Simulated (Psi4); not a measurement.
# GeNH4Cl (SMILES [NH2][GeH2][Cl]): HF/cc-pVDZ

Aim: the vertical ionisation energy of GeNH4Cl at HF/cc-pVDZ, from 2 runs. 

The results are computed with Psi4 1.11.

3 further runs of the same task are left out: 3 set aside as unsound or not needed. Runs told in other sessions of the task aren't counted.

**1. The structure to begin with**

GeNH4Cl has 7 atoms, charge 0, and is taken as a singlet. As SMILES, `[NH2][GeH2][Cl]`. Geometry: relaxed at PBE0-D4/def2-TZVP. This is one conformer, not always the lowest.

Bond lengths: N1–Ge2 1.818 Å, Ge2–Cl3 2.176 Å, N1–H4 1.010 Å, N1–H5 1.010 Å, Ge2–H6 1.530 Å, Ge2–H7 1.530 Å. Angles: N1–Ge2–Cl3 112.8°, N1–Ge2–H6 108.7°, N1–Ge2–H7 108.7°, Cl3–Ge2–H6 105.8°, Cl3–Ge2–H7 105.8°, Ge2–N1–H4 115.0°, Ge2–N1–H5 115.0°, H6–Ge2–H7 115.1°, H4–N1–H5 109.1°.

**2. The energy at HF/cc-pVDZ**

Input file job.inp:

```
memory 2.2 GB

molecule m {
  0 1
  N     -0.792900     0.515500    -0.722700
  Ge     0.579900     0.003300     0.353200
  Cl     0.394500    -2.054600     1.034500
  H     -1.700900     0.526800    -0.279600
  H     -0.858900     0.014700    -1.597700
  H      0.559300     0.864900     1.617200
  H      1.880200     0.061300    -0.450600
  symmetry c1
}

set globals {
  basis         cc-pVDZ
  puream        true
  e_convergence 1e-09
  d_convergence 1e-08
  scf_type      pk
}

e, wfn = energy('hf', return_wfn=True)
oeprop(wfn, 'MULLIKEN_CHARGES', 'DIPOLE', 'QUADRUPOLE', title='HF')
print_variables()
```

Started as:

```console
$ psi4 -n 1 job.inp job.out
```

job.out:

```text
[...]
  Running in c1 symmetry.
[...]
  Nuclear repulsion =  274.823479780225739
[...]
  Multiplicity = 1
[...]
  Nalpha       = 30
  Nbeta        = 30
[...]
    Number of basis functions: 79
[...]
   @RHF iter   1: -2591.12254821721126   -3.91354e+00   1.35872e-02 DIIS/ADIIS
[...]
   @RHF iter  12: -2591.67494757347640    0.00000e+00   2.66562e-09 DIIS
[...]
    Orbital Energies [Eh]
    ---------------------
    Doubly Occupied:
       1A   -405.329035     2A   -104.805436     3A    -52.229738
       4A    -46.319311     5A    -46.318339     6A    -46.318331
       7A    -15.562039     8A    -10.533300     9A     -8.000310
      10A     -7.997868    11A     -7.997834    12A     -7.250679
      13A     -5.227426    14A     -5.224910    15A     -5.224312
      16A     -1.697113    17A     -1.695902    18A     -1.692349
      19A     -1.688956    20A     -1.688859    21A     -1.143394
      22A     -1.067685    23A     -0.731752    24A     -0.662410
      25A     -0.549785    26A     -0.511759    27A     -0.509508
      28A     -0.450104    29A     -0.435081    30A     -0.416412
[...]
  @RHF Final Energy: -2591.67494757347640
   => Energetics <=
    Nuclear Repulsion Energy =            274.8234797802257390
    One-Electron Energy =               -4154.4369817445503941
    Two-Electron Energy =                1287.9385543908485943
    Total Energy =                      -2591.6749475734759471
[...]
 Multipole Moments:
 ------------------------------------------------------------------------------------
     Multipole            Electronic (a.u.)      Nuclear  (a.u.)        Total (a.u.)
 ------------------------------------------------------------------------------------
 L = 1.  Multiply by 2.5417464519 to convert [e a0] to [Debye]
 Dipole X            :          3.3170832           -3.5654866           -0.2484033
 Dipole Y            :          0.6101748           -0.0182592            0.5919157
 Dipole Z            :          1.8813045           -2.2701227           -0.3888181
 Magnitude           :                                                    0.7504984
 L = 2.  Multiply by 1.3450342976 to convert [e a0^2] to [Debye ang]
 Quadrupole XX       :        -93.5298900           67.6638497          -25.8660403
 Quadrupole XY       :         26.0161198          -25.6221766            0.3939432
[...]
  Mulliken Charges: (a.u.)
   Center  Symbol    Alpha    Beta     Spin     Total
       1     N     3.73738  3.73738  0.00000 -0.47477
       2    GE    15.59668 15.59668  0.00000  0.80665
       3    CL     8.69581  8.69581  0.00000 -0.39162
       4     H     0.43613  0.43613  0.00000  0.12774
       5     H     0.43614  0.43614  0.00000  0.12771
       6     H     0.54893  0.54893  0.00000 -0.09786
       7     H     0.54893  0.54893  0.00000 -0.09786
   Total alpha = 30.00000, Total beta = 30.00000, Total charge =  0.00000
  Variable Map:
[...]
```

Wall time 11 s (1 thread of Intel Xeon 6975P-C (Granite Rapids), shared host); peak memory 0.46 GiB.

**3. The doublet cation: energy and forces at UHF/cc-pVDZ**

Input file calc.dat:

```
memory 2200 MB

molecule mol {
  1 2
  N
  Ge 1 1.817825
  Cl 2 2.17566 1 112.79902
  H 1 1.01041 2 114.97642 3 63.95289
  H 1 1.010337 4 109.06445 2 130.83004
  H 2 1.529861 1 108.67206 5 179.00947
  H 2 1.529784 6 115.10104 1 122.11281
  symmetry c1
}

set basis cc-pVDZ
set reference uhf
set puream true
set e_convergence 1e-09
set d_convergence 1e-08
set scf_type pk
set maxiter 100

result, w = gradient("hf", return_wfn=True)
```

Started as:

```console
$ psi4 -i calc.dat -o calc.out -n 1
```

calc.out, shortened:

```text
[...]
  Running in c1 symmetry.
[...]
  Nuclear repulsion =  274.823488918745738
[...]
  Multiplicity = 2
[...]
  Nalpha       = 30
  Nbeta        = 29
[...]
    Number of basis functions: 79
[...]
   @UHF iter   1: -2590.78083316214679   -3.57183e+00   1.35303e-02 DIIS/ADIIS
[...]
   @UHF iter  18: -2591.34412541501570   -5.45697e-12   5.71779e-09 DIIS
[...]
   @S^2 Observed:                7.625466814E-01
[...]
  @UHF Final Energy: -2591.34412541501570
   => Energetics <=
    Nuclear Repulsion Energy =            274.8234889187457384
    One-Electron Energy =               -4140.1709364254202228
    Two-Electron Energy =                1274.0033220916584469
    Total Energy =                      -2591.3441254150161512
  UHF NO Occupations:
  HONO-2 :   28  A 1.9980208
  HONO-1 :   29  A 1.9974606
  HONO-0 :   30  A 1.0000000
  LUNO+0 :   31  A 0.0025394
  LUNO+1 :   32  A 0.0019792
[...]
 Multipole Moments:
 ------------------------------------------------------------------------------------
     Multipole            Electronic (a.u.)      Nuclear  (a.u.)        Total (a.u.)
 ------------------------------------------------------------------------------------
 L = 1.  Multiply by 2.5417464519 to convert [e a0] to [Debye]
 Dipole X            :          0.0001906           -0.0001426            0.0000480
 Dipole Y            :          2.3367290           -1.2716130            1.0651160
 Dipole Z            :          1.3046895           -4.0310629           -2.7263734
 Magnitude           :                                                    2.9270435
[...]
  -Total Gradient:
     Atom            X                  Y                   Z
    ------   -----------------  -----------------  -----------------
       1        0.000049295680     0.042963150256     0.040118399190
       2        0.000031027983    -0.013681975529    -0.113338686690
       3       -0.000000629403    -0.011999960919     0.021208871992
       4        0.009970909358    -0.009999558229     0.015908949233
       5       -0.010024849883    -0.009974810561     0.015940610245
       6       -0.002897970493     0.001352632794     0.010083354208
       7        0.002872216758     0.001340522209     0.010078501819
[...]
```

Run time: 36 s. Hardware: 1 thread of Intel Xeon 6975P-C (Granite Rapids), shared host; peak memory 0.46 GiB.

**4. What came out**

At HF/cc-pVDZ:

| quantity | value |
| --- | --- |
| singlet GeNH4Cl: total energy | -2591.67495 Eh |
| singlet GeNH4Cl: dipole moment | 1.91 D |
| singlet GeNH4Cl: HOMO energy | -11.33 eV |
| singlet GeNH4Cl: LUMO energy | 4.08 eV |
| singlet GeNH4Cl: HOMO–LUMO gap | 15.41 eV |
| doublet cation: total energy | -2591.34413 Eh |
| doublet cation: HOMO energy (highest over α and β) | -16.97 eV |
| doublet cation: LUMO energy (lowest over α and β) | -7.00 eV |
| doublet cation: ⟨S²⟩ | 0.763 |
| doublet cation: largest force on an atom | 5.870 eV/Å |
| vertical ionisation energy (to the doublet cation) | 9.002 eV |

What this shows: The vertical ionisation energy comes to 9.00 eV (208 kcal/mol). −ε(HOMO) before ionisation, 11.33 eV, is 2.33 eV above this ionisation energy. Mulliken charges (singlet GeNH4Cl) run from -0.47 on N1 to +0.81 on Ge2; they depend strongly on the basis.
